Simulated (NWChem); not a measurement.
# C₃H₅F; SMILES C=C(C)F

All runs: NWChem. Pople sets run with spherical d functions. STO-3G and 3-21G are far too small for this property and stand as cheap habits. All runs use the structure optimised with PBE-D3(BJ)/def2-SVP. Field at 589 nm.

**Question.** Order these runs by computing time, cheapest first, and give rough ratios: B3LYP/def2-SVPD; B3LYP/STO-3G; B3LYP/6-31G*.

**Answer.** B3LYP/STO-3G (1), B3LYP/6-31G* (4), B3LYP/def2-SVPD (10). Ratios are rough, from one shared machine; the cheapest took very roughly 11 core-seconds. What differs between the cheapest and the dearest: isotropic polarisability (bohr³) 18.1 → 42.1; anisotropy (bohr³) 17.1 → 20.0.
